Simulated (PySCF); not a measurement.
# A gas-phase reaction: CH11Ge3NO3 + H3O3Y → CH12Ge3NO5Y + H2O

Wanted: the reaction energy for `C[O][Ge]([NH2])([O][GeH3])[O][GeH3]` + `[OH][Y]([OH])[OH]` → `C[O][Ge]([NH][Y]([OH])[OH])([O][GeH3])[O][GeH3]` + `O`.

Computed with PySCF 2.14.0; each step states its level. No surroundings beyond the atoms listed, unless a continuum is named. Atoms count from 0, parts from 1.

### Step 1. Starting point

Each species was relaxed by itself at GFN2-xTB.

### Step 2. Reaction energy: PBE0-D3(BJ)/def2-SVP

The job: settings as JSON, then the geometry in Å.

```
{"job": {"kind": "react", "xc": "PBE0", "basis": "def2-SVP", "disp": "d3bj"}, "charge": 0, "multiplicity": 1}
-1 CH11Ge3NO3 charge 0 multiplicity 1
C     -1.889970     1.344380    -0.437120
O     -1.139470     1.414850     0.755680
Ge     0.264280     0.417490     1.104020
N      0.890050     0.745150     2.749910
O      1.509540     0.786860    -0.039110
Ge     2.071530     0.238370    -1.590390
O     -0.187840    -1.248170     0.998730
Ge    -0.741540    -2.366750    -0.211820
H     -1.295520     1.666010    -1.297960
H     -2.255330     0.325080    -0.617920
H     -2.742540     2.013590    -0.315070
H      1.291140     1.667850     2.855400
H      0.206790     0.608370     3.483220
H      3.272640     1.107170    -1.794670
H      1.001860     0.490090    -2.626180
H      2.400660    -1.226760    -1.515070
H      0.015940    -3.622030     0.096080
H     -2.223210    -2.515400     0.001720
H     -0.449010    -1.846160    -1.599460

-1 H3O3Y charge 0 multiplicity 1
O     -0.497000     1.715420    -0.407950
Y      0.463090     0.246250     0.472670
O     -0.870060    -0.913280     1.328500
O      1.367060    -0.802080    -0.920040
H     -0.131600     1.990800    -1.261380
H     -1.702490    -0.477560     1.562920
H      1.371000    -1.759550    -0.774710

+1 CH12Ge3NO5Y charge 0 multiplicity 1
C      0.363230    -2.427670    -0.983010
O      1.136010    -1.876220     0.072300
Ge     1.337550    -0.166870     0.389270
N      1.980990     0.919120    -0.869150
Y      0.027920     1.298740    -1.711520
O     -0.426810    -0.008190    -3.110900
O     -1.828690     2.044550    -1.312580
O      2.026570    -0.085910     1.951760
Ge     1.293160     0.920730     3.210930
O     -0.321450     0.652650     0.572660
Ge    -1.986840     0.034780     0.204380
H      0.852840    -3.354890    -1.283640
H     -0.644940    -2.655870    -0.617920
H      0.292270    -1.757270    -1.852000
H      2.770760     0.552850    -1.389100
H     -1.153150     0.191800    -3.720730
H     -2.066680     2.874810    -0.881520
H      1.191770     2.338440     2.718290
H     -0.042340     0.347130     3.581870
H      2.326980     0.765270     4.283320
H     -2.039890    -1.206940     1.107590
H     -2.890520     1.038460     0.860800
H     -2.198740    -0.439480    -1.221100

+1 H2O charge 0 multiplicity 1
O     -0.005610     0.379280    -0.005420
H     -0.769170    -0.200930     0.011670
H      0.774780    -0.178350    -0.006250
```

Level: PBE0-D3(BJ)/def2-SVP reaction energy of separated species, gas phase.

Command:

```
> OMP_NUM_THREADS=1 python cluster_run.py task.json out
```

This one command runs all jobs of the session in turn.

What it wrote:

```text
species 1 (CH11Ge3NO3)
coarse grid: 75280 points
cycle   1  E = -6553.7606225628  dE = -8.189e-01  |g| = 1.365e+00  |ddm| = 4.554e+00
cycle   2  E = -6553.1985516617  dE =  5.621e-01  |g| = 2.185e+00  |ddm| = 2.814e+00
cycle   3  E = -6554.0689782088  dE = -8.704e-01  |g| = 2.153e-01  |ddm| = 1.970e+00
cycle   4  E = -6554.0765538679  dE = -7.576e-03  |g| = 8.984e-02  |ddm| = 2.463e-01
cycle   5  E = -6554.0778767991  dE = -1.323e-03  |g| = 2.829e-02  |ddm| = 8.127e-02
cycle   6  E = -6554.0780123555  dE = -1.356e-04  |g| = 5.640e-03  |ddm| = 2.497e-02
cycle   7  E = -6554.0780176823  dE = -5.327e-06  |g| = 1.934e-03  |ddm| = 5.727e-03
final grid: 154032 points
cycle   8  E = -6554.0780991383  dE =  8.133e-07  |g| = 2.802e-03  |ddm| = 3.868e-03
cycle   9  E = -6554.0780969205  dE =  2.218e-06  |g| = 4.294e-03  |ddm| = 5.602e-03
cycle  10  E = -6554.0781007690  dE = -3.849e-06  |g| = 2.881e-04  |ddm| = 3.457e-03
cycle  11  E = -6554.0781007838  dE = -1.479e-08  |g| = 4.000e-05  |ddm| = 2.403e-04
cycle  12  E = -6554.0781007841  dE = -3.174e-10  |g| = 8.713e-06  |ddm| = 4.035e-05
converged SCF energy = -6554.0781007841

species 2 (H3O3Y)
coarse grid: 30960 points
cycle   1  E = -265.0451758497  dE = -4.954e+00  |g| = 1.401e+00  |ddm| = 4.838e+00
cycle   2  E = -265.0147348305  dE =  3.044e-02  |g| = 1.588e+00  |ddm| = 3.271e+00
cycle   3  E = -265.4879878219  dE = -4.733e-01  |g| = 4.030e-01  |ddm| = 1.635e+00
cycle   4  E = -265.5239473098  dE = -3.596e-02  |g| = 2.294e-02  |ddm| = 3.904e-01
cycle   5  E = -265.5240678069  dE = -1.205e-04  |g| = 7.215e-03  |ddm| = 2.706e-02
cycle   6  E = -265.5240804861  dE = -1.268e-05  |g| = 1.329e-03  |ddm| = 8.964e-03
cycle   7  E = -265.5240808808  dE = -3.947e-07  |g| = 1.450e-04  |ddm| = 1.526e-03
final grid: 63784 points
cycle   8  E = -265.5241148771  dE = -8.533e-08  |g| = 1.899e-04  |ddm| = 6.788e-04
cycle   9  E = -265.5241148651  dE =  1.202e-08  |g| = 3.143e-04  |ddm| = 3.405e-04
cycle  10  E = -265.5241148843  dE = -1.925e-08  |g| = 2.423e-05  |ddm| = 2.241e-04
cycle  11  E = -265.5241148845  dE = -1.164e-10  |g| = 3.217e-06  |ddm| = 2.166e-05
converged SCF energy = -265.5241148845

species 3 (CH12Ge3NO5Y)
coarse grid: 96120 points
cycle   1  E = -6733.5605514024  dE =  3.708e+00  |g| = 4.738e+00  |ddm| = 7.544e+00
cycle   2  E = -6557.2160915908  dE =  1.763e+02  |g| = 1.512e+01  |ddm| = 1.090e+02
cycle   3  E = -6728.5493365735  dE = -1.713e+02  |g| = 5.689e+00  |ddm| = 1.053e+02
cycle   4  E = -6742.4632948719  dE = -1.391e+01  |g| = 1.548e+00  |ddm| = 1.778e+01
cycle   5  E = -6742.9258266371  dE = -4.625e-01  |g| = 1.295e+00  |ddm| = 2.848e+00
cycle   6  E = -6743.2292090995  dE = -3.034e-01  |g| = 5.515e-01  |ddm| = 1.473e+00
cycle   7  E = -6743.2960923827  dE = -6.688e-02  |g| = 1.753e-01  |ddm| = 6.292e-01
cycle   8  E = -6743.3011757776  dE = -5.083e-03  |g| = 5.562e-02  |ddm| = 1.677e-01
cycle   9  E = -6743.3016504600  dE = -4.747e-04  |g| = 2.475e-02  |ddm| = 5.943e-02
cycle  10  E = -6743.3017592340  dE = -1.088e-04  |g| = 8.285e-03  |ddm| = 2.423e-02
cycle  11  E = -6743.3017715328  dE = -1.230e-05  |g| = 2.627e-03  |ddm| = 8.907e-03
cycle  12  E = -6743.3017725905  dE = -1.058e-06  |g| = 1.187e-03  |ddm| = 3.009e-03
final grid: 195864 points
cycle  13  E = -6743.3018291785  dE =  1.968e-07  |g| = 2.295e-03  |ddm| = 4.753e-03
cycle  14  E = -6743.3018262999  dE =  2.879e-06  |g| = 4.439e-03  |ddm| = 5.338e-03
cycle  15  E = -6743.3018302090  dE = -3.909e-06  |g| = 2.420e-04  |ddm| = 3.510e-03
cycle  16  E = -6743.3018302180  dE = -9.002e-09  |g| = 5.068e-05  |ddm| = 2.160e-04
cycle  17  E = -6743.3018302185  dE = -5.002e-10  |g| = 2.019e-05  |ddm| = 5.890e-05
converged SCF energy = -6743.3018302185

species 4 (H2O)
coarse grid: 2328 points
cycle   1  E = -76.1835667640  dE = -2.226e-03  |g| = 6.502e-01  |ddm| = 1.383e+00
cycle   2  E = -76.1370590796  dE =  4.651e-02  |g| = 8.254e-01  |ddm| = 9.260e-01
cycle   3  E = -76.2612796080  dE = -1.242e-01  |g| = 2.261e-02  |ddm| = 5.407e-01
cycle   4  E = -76.2613687248  dE = -8.912e-05  |g| = 2.636e-03  |ddm| = 1.180e-02
cycle   5  E = -76.2613699091  dE = -1.184e-06  |g| = 3.198e-04  |ddm| = 1.617e-03
final grid: 21952 points
cycle   6  E = -76.2759517045  dE = -7.920e-06  |g| = 2.498e-03  |ddm| = 8.214e-03
cycle   7  E = -76.2759510668  dE =  6.377e-07  |g| = 3.149e-03  |ddm| = 3.544e-03
cycle   8  E = -76.2759528208  dE = -1.754e-06  |g| = 3.524e-05  |ddm| = 1.910e-03
cycle   9  E = -76.2759528211  dE = -3.479e-10  |g| = 4.012e-06  |ddm| = 4.247e-05
converged SCF energy = -76.2759528211

Reaction energy = 10.908 kcal/mol
```

Run time: 97 s. Hardware: 1 thread of Intel Xeon Platinum 8488C, shared host; peak memory 1.4 GiB.

Species by species (with the dispersion term, which the log's SCF energies lack):

| ν | species | energy (Eh) | HOMO (eV) |
| --- | --- | --- | --- |
| -1 | C[O][Ge]([NH2])([O][GeH3])[O][GeH3] | -6554.09537 | -7.58 |
| -1 | [OH][Y]([OH])[OH] | -265.52744 | -7.89 |
| +1 | C[O][Ge]([NH][Y]([OH])[OH])([O][GeH3])[O][GeH3] | -6743.32920 | -6.96 |
| +1 | O | -76.27623 | -8.28 |

### Step 3. Reaction energy: PBE0-D4/def2-SVP

Same as in step 2 but for these lines:

```diff
@@ -1,2 +1,2 @@
-{"job": {"kind": "react", "xc": "PBE0", "basis": "def2-SVP", "disp": "d3bj"}, "charge": 0, "multiplicity": 1}
+{"job": {"kind": "react", "xc": "PBE0", "basis": "def2-SVP", "disp": "d4"}, "charge": 0, "multiplicity": 1}
 -1 CH11Ge3NO3 charge 0 multiplicity 1
```

Method: PBE0-D4/def2-SVP reaction energy of separated species, gas phase.

What it wrote:

```text
species 1 (CH11Ge3NO3)
coarse grid: 75280 points
cycle   1  E = -6553.7606225628  dE = -8.189e-01  |g| = 1.365e+00  |ddm| = 4.554e+00
cycle   2  E = -6553.1985516617  dE =  5.621e-01  |g| = 2.185e+00  |ddm| = 2.814e+00
cycle   3  E = -6554.0689782088  dE = -8.704e-01  |g| = 2.153e-01  |ddm| = 1.970e+00
cycle   4  E = -6554.0765538679  dE = -7.576e-03  |g| = 8.984e-02  |ddm| = 2.463e-01
cycle   5  E = -6554.0778767991  dE = -1.323e-03  |g| = 2.829e-02  |ddm| = 8.127e-02
cycle   6  E = -6554.0780123555  dE = -1.356e-04  |g| = 5.640e-03  |ddm| = 2.497e-02
cycle   7  E = -6554.0780176823  dE = -5.327e-06  |g| = 1.934e-03  |ddm| = 5.727e-03
final grid: 154032 points
cycle   8  E = -6554.0780991383  dE =  8.133e-07  |g| = 2.802e-03  |ddm| = 3.868e-03
cycle   9  E = -6554.0780969205  dE =  2.218e-06  |g| = 4.294e-03  |ddm| = 5.602e-03
cycle  10  E = -6554.0781007690  dE = -3.849e-06  |g| = 2.881e-04  |ddm| = 3.457e-03
cycle  11  E = -6554.0781007838  dE = -1.479e-08  |g| = 4.000e-05  |ddm| = 2.403e-04
cycle  12  E = -6554.0781007841  dE = -3.083e-10  |g| = 8.713e-06  |ddm| = 4.035e-05
converged SCF energy = -6554.0781007841

species 2 (H3O3Y)
coarse grid: 30960 points
cycle   1  E = -265.0451758497  dE = -4.954e+00  |g| = 1.401e+00  |ddm| = 4.838e+00
cycle   2  E = -265.0147348305  dE =  3.044e-02  |g| = 1.588e+00  |ddm| = 3.271e+00
cycle   3  E = -265.4879878219  dE = -4.733e-01  |g| = 4.030e-01  |ddm| = 1.635e+00
cycle   4  E = -265.5239473098  dE = -3.596e-02  |g| = 2.294e-02  |ddm| = 3.904e-01
cycle   5  E = -265.5240678069  dE = -1.205e-04  |g| = 7.215e-03  |ddm| = 2.706e-02
cycle   6  E = -265.5240804861  dE = -1.268e-05  |g| = 1.329e-03  |ddm| = 8.964e-03
cycle   7  E = -265.5240808808  dE = -3.947e-07  |g| = 1.450e-04  |ddm| = 1.526e-03
final grid: 63784 points
cycle   8  E = -265.5241148771  dE = -8.533e-08  |g| = 1.899e-04  |ddm| = 6.788e-04
cycle   9  E = -265.5241148651  dE =  1.202e-08  |g| = 3.143e-04  |ddm| = 3.405e-04
cycle  10  E = -265.5241148843  dE = -1.925e-08  |g| = 2.423e-05  |ddm| = 2.241e-04
cycle  11  E = -265.5241148845  dE = -1.164e-10  |g| = 3.217e-06  |ddm| = 2.166e-05
converged SCF energy = -265.5241148845

species 3 (CH12Ge3NO5Y)
coarse grid: 96120 points
cycle   1  E = -6733.5605514024  dE =  3.708e+00  |g| = 4.738e+00  |ddm| = 7.544e+00
cycle   2  E = -6557.2160915908  dE =  1.763e+02  |g| = 1.512e+01  |ddm| = 1.090e+02
cycle   3  E = -6728.5493365735  dE = -1.713e+02  |g| = 5.689e+00  |ddm| = 1.053e+02
cycle   4  E = -6742.4632948719  dE = -1.391e+01  |g| = 1.548e+00  |ddm| = 1.778e+01
cycle   5  E = -6742.9258266371  dE = -4.625e-01  |g| = 1.295e+00  |ddm| = 2.848e+00
cycle   6  E = -6743.2292090995  dE = -3.034e-01  |g| = 5.515e-01  |ddm| = 1.473e+00
cycle   7  E = -6743.2960923827  dE = -6.688e-02  |g| = 1.753e-01  |ddm| = 6.292e-01
cycle   8  E = -6743.3011757776  dE = -5.083e-03  |g| = 5.562e-02  |ddm| = 1.677e-01
cycle   9  E = -6743.3016504600  dE = -4.747e-04  |g| = 2.475e-02  |ddm| = 5.943e-02
cycle  10  E = -6743.3017592340  dE = -1.088e-04  |g| = 8.285e-03  |ddm| = 2.423e-02
cycle  11  E = -6743.3017715328  dE = -1.230e-05  |g| = 2.627e-03  |ddm| = 8.907e-03
cycle  12  E = -6743.3017725905  dE = -1.058e-06  |g| = 1.187e-03  |ddm| = 3.009e-03
final grid: 195864 points
cycle  13  E = -6743.3018291785  dE =  1.968e-07  |g| = 2.295e-03  |ddm| = 4.753e-03
cycle  14  E = -6743.3018262999  dE =  2.879e-06  |g| = 4.439e-03  |ddm| = 5.338e-03
cycle  15  E = -6743.3018302090  dE = -3.909e-06  |g| = 2.420e-04  |ddm| = 3.510e-03
cycle  16  E = -6743.3018302180  dE = -9.002e-09  |g| = 5.068e-05  |ddm| = 2.160e-04
cycle  17  E = -6743.3018302185  dE = -5.002e-10  |g| = 2.019e-05  |ddm| = 5.890e-05
converged SCF energy = -6743.3018302185

species 4 (H2O)
coarse grid: 2328 points
cycle   1  E = -76.1835667640  dE = -2.226e-03  |g| = 6.502e-01  |ddm| = 1.383e+00
cycle   2  E = -76.1370590796  dE =  4.651e-02  |g| = 8.254e-01  |ddm| = 9.260e-01
cycle   3  E = -76.2612796080  dE = -1.242e-01  |g| = 2.261e-02  |ddm| = 5.407e-01
cycle   4  E = -76.2613687248  dE = -8.912e-05  |g| = 2.636e-03  |ddm| = 1.180e-02
cycle   5  E = -76.2613699091  dE = -1.184e-06  |g| = 3.198e-04  |ddm| = 1.617e-03
final grid: 21952 points
cycle   6  E = -76.2759517045  dE = -7.920e-06  |g| = 2.498e-03  |ddm| = 8.214e-03
cycle   7  E = -76.2759510668  dE =  6.377e-07  |g| = 3.149e-03  |ddm| = 3.544e-03
cycle   8  E = -76.2759528208  dE = -1.754e-06  |g| = 3.524e-05  |ddm| = 1.910e-03
cycle   9  E = -76.2759528211  dE = -3.479e-10  |g| = 4.012e-06  |ddm| = 4.247e-05
converged SCF energy = -76.2759528211

Reaction energy = 11.195 kcal/mol
```

Run time: 99 s. Hardware: 1 thread of Intel Xeon Platinum 8488C, shared host; peak memory 1.4 GiB.

Reaction energy at this level: 11.20 kcal/mol.

### Step 4. Energies of the species: PW6B95-D3(BJ)/def2-SVP

Same as in step 3 but for these lines:

```diff
@@ -1,2 +1,2 @@
-{"job": {"kind": "react", "xc": "PBE0", "basis": "def2-SVP", "disp": "d4"}, "charge": 0, "multiplicity": 1}
+{"job": {"kind": "react", "xc": "PW6B95", "basis": "def2-SVP", "disp": "d3bj", "scf": {"conv": 1e-08}}, "charge": 0, "multiplicity": 1}
 -1 CH11Ge3NO3 charge 0 multiplicity 1
```

With the program's defaults for keys left out, this is: PW6B95-D3(BJ)/def2-SVP reaction energy of separated species, gas phase.

What it wrote:

```text
species 1 (CH11Ge3NO3)
final grid: 154032 points
cycle   1  E = -6558.2253260284  dE = -7.656e-01  |g| = 1.410e+00  |ddm| = 4.543e+00
cycle   2  E = -6557.5996903842  dE =  6.256e-01  |g| = 2.283e+00  |ddm| = 2.955e+00
cycle   3  E = -6558.5630722702  dE = -9.634e-01  |g| = 2.162e-01  |ddm| = 2.081e+00
cycle   4  E = -6558.5705141981  dE = -7.442e-03  |g| = 1.020e-01  |ddm| = 2.611e-01
cycle   5  E = -6558.5722774130  dE = -1.763e-03  |g| = 2.800e-02  |ddm| = 8.835e-02
cycle   6  E = -6558.5724085742  dE = -1.312e-04  |g| = 6.130e-03  |ddm| = 2.532e-02
cycle   7  E = -6558.5724148330  dE = -6.259e-06  |g| = 2.062e-03  |ddm| = 6.148e-03
cycle   8  E = -6558.5724156726  dE = -8.396e-07  |g| = 4.561e-04  |ddm| = 1.907e-03
cycle   9  E = -6558.5724157143  dE = -4.170e-08  |g| = 9.424e-05  |ddm| = 4.715e-04
cycle  10  E = -6558.5724157159  dE = -1.685e-09  |g| = 4.358e-05  |ddm| = 1.169e-04
converged SCF energy = -6558.5724157159

species 2 (H3O3Y)
final grid: 63784 points
cycle   1  E = -265.5253611981  dE = -4.939e+00  |g| = 1.434e+00  |ddm| = 4.835e+00
cycle   2  E = -265.3823482545  dE =  1.430e-01  |g| = 1.771e+00  |ddm| = 3.274e+00
cycle   3  E = -265.9733086697  dE = -5.910e-01  |g| = 4.131e-01  |ddm| = 1.765e+00
cycle   4  E = -266.0114257317  dE = -3.812e-02  |g| = 2.602e-02  |ddm| = 4.172e-01
cycle   5  E = -266.0115911792  dE = -1.654e-04  |g| = 7.674e-03  |ddm| = 3.318e-02
cycle   6  E = -266.0116060115  dE = -1.483e-05  |g| = 1.407e-03  |ddm| = 9.619e-03
cycle   7  E = -266.0116064838  dE = -4.723e-07  |g| = 1.296e-04  |ddm| = 1.716e-03
cycle   8  E = -266.0116064869  dE = -3.049e-09  |g| = 1.254e-04  |ddm| = 2.709e-04
cycle   9  E = -266.0116064899  dE = -3.011e-09  |g| = 3.135e-05  |ddm| = 1.081e-04
converged SCF energy = -266.0116064899

species 3 (CH12Ge3NO5Y)
final grid: 195864 points
cycle   1  E = -6739.3591228273  dE =  2.772e+00  |g| = 4.557e+00  |ddm| = 7.419e+00
cycle   2  E = -6563.3880211604  dE =  1.760e+02  |g| = 1.596e+01  |ddm| = 1.170e+02
cycle   3  E = -6732.1366502209  dE = -1.687e+02  |g| = 5.705e+00  |ddm| = 1.117e+02
cycle   4  E = -6747.9656298389  dE = -1.583e+01  |g| = 7.405e-01  |ddm| = 1.799e+01
cycle   5  E = -6747.9147483655  dE =  5.088e-02  |g| = 9.678e-01  |ddm| = 1.660e+00
cycle   6  E = -6748.1153302453  dE = -2.006e-01  |g| = 1.994e-01  |ddm| = 9.337e-01
cycle   7  E = -6748.1248667611  dE = -9.537e-03  |g| = 9.277e-02  |ddm| = 2.670e-01
cycle   8  E = -6748.1265302810  dE = -1.664e-03  |g| = 3.722e-02  |ddm| = 1.024e-01
cycle   9  E = -6748.1267875798  dE = -2.573e-04  |g| = 2.080e-02  |ddm| = 5.363e-02
cycle  10  E = -6748.1268681395  dE = -8.056e-05  |g| = 4.760e-03  |ddm| = 1.999e-02
cycle  11  E = -6748.1268721463  dE = -4.007e-06  |g| = 9.665e-04  |ddm| = 4.747e-03
cycle  12  E = -6748.1268722743  dE = -1.280e-07  |g| = 5.311e-04  |ddm| = 1.165e-03
cycle  13  E = -6748.1268723203  dE = -4.601e-08  |g| = 1.558e-04  |ddm| = 4.944e-04
cycle  14  E = -6748.1268723247  dE = -4.458e-09  |g| = 5.486e-05  |ddm| = 1.584e-04
converged SCF energy = -6748.1268723247

species 4 (H2O)
final grid: 21952 points
cycle   1  E = -76.3505829199  dE =  4.110e-03  |g| = 6.831e-01  |ddm| = 1.390e+00
cycle   2  E = -76.2996500054  dE =  5.093e-02  |g| = 8.657e-01  |ddm| = 9.775e-01
cycle   3  E = -76.4364528343  dE = -1.368e-01  |g| = 2.329e-02  |ddm| = 5.717e-01
cycle   4  E = -76.4365500190  dE = -9.718e-05  |g| = 3.144e-03  |ddm| = 1.305e-02
cycle   5  E = -76.4365516963  dE = -1.677e-06  |g| = 4.031e-04  |ddm| = 1.933e-03
cycle   6  E = -76.4365517295  dE = -3.318e-08  |g| = 1.262e-05  |ddm| = 3.053e-04
cycle   7  E = -76.4365517295  dE = -6.861e-11  |g| = 1.472e-06  |ddm| = 2.022e-05
converged SCF energy = -76.4365517295

Reaction energy = 8.739 kcal/mol
```

Run time: 2.2 min. Hardware: 1 thread of Intel Xeon Platinum 8488C, shared host; peak memory 1.4 GiB.

Reaction energy at this level: 8.74 kcal/mol.

[end of part 1 of 2]
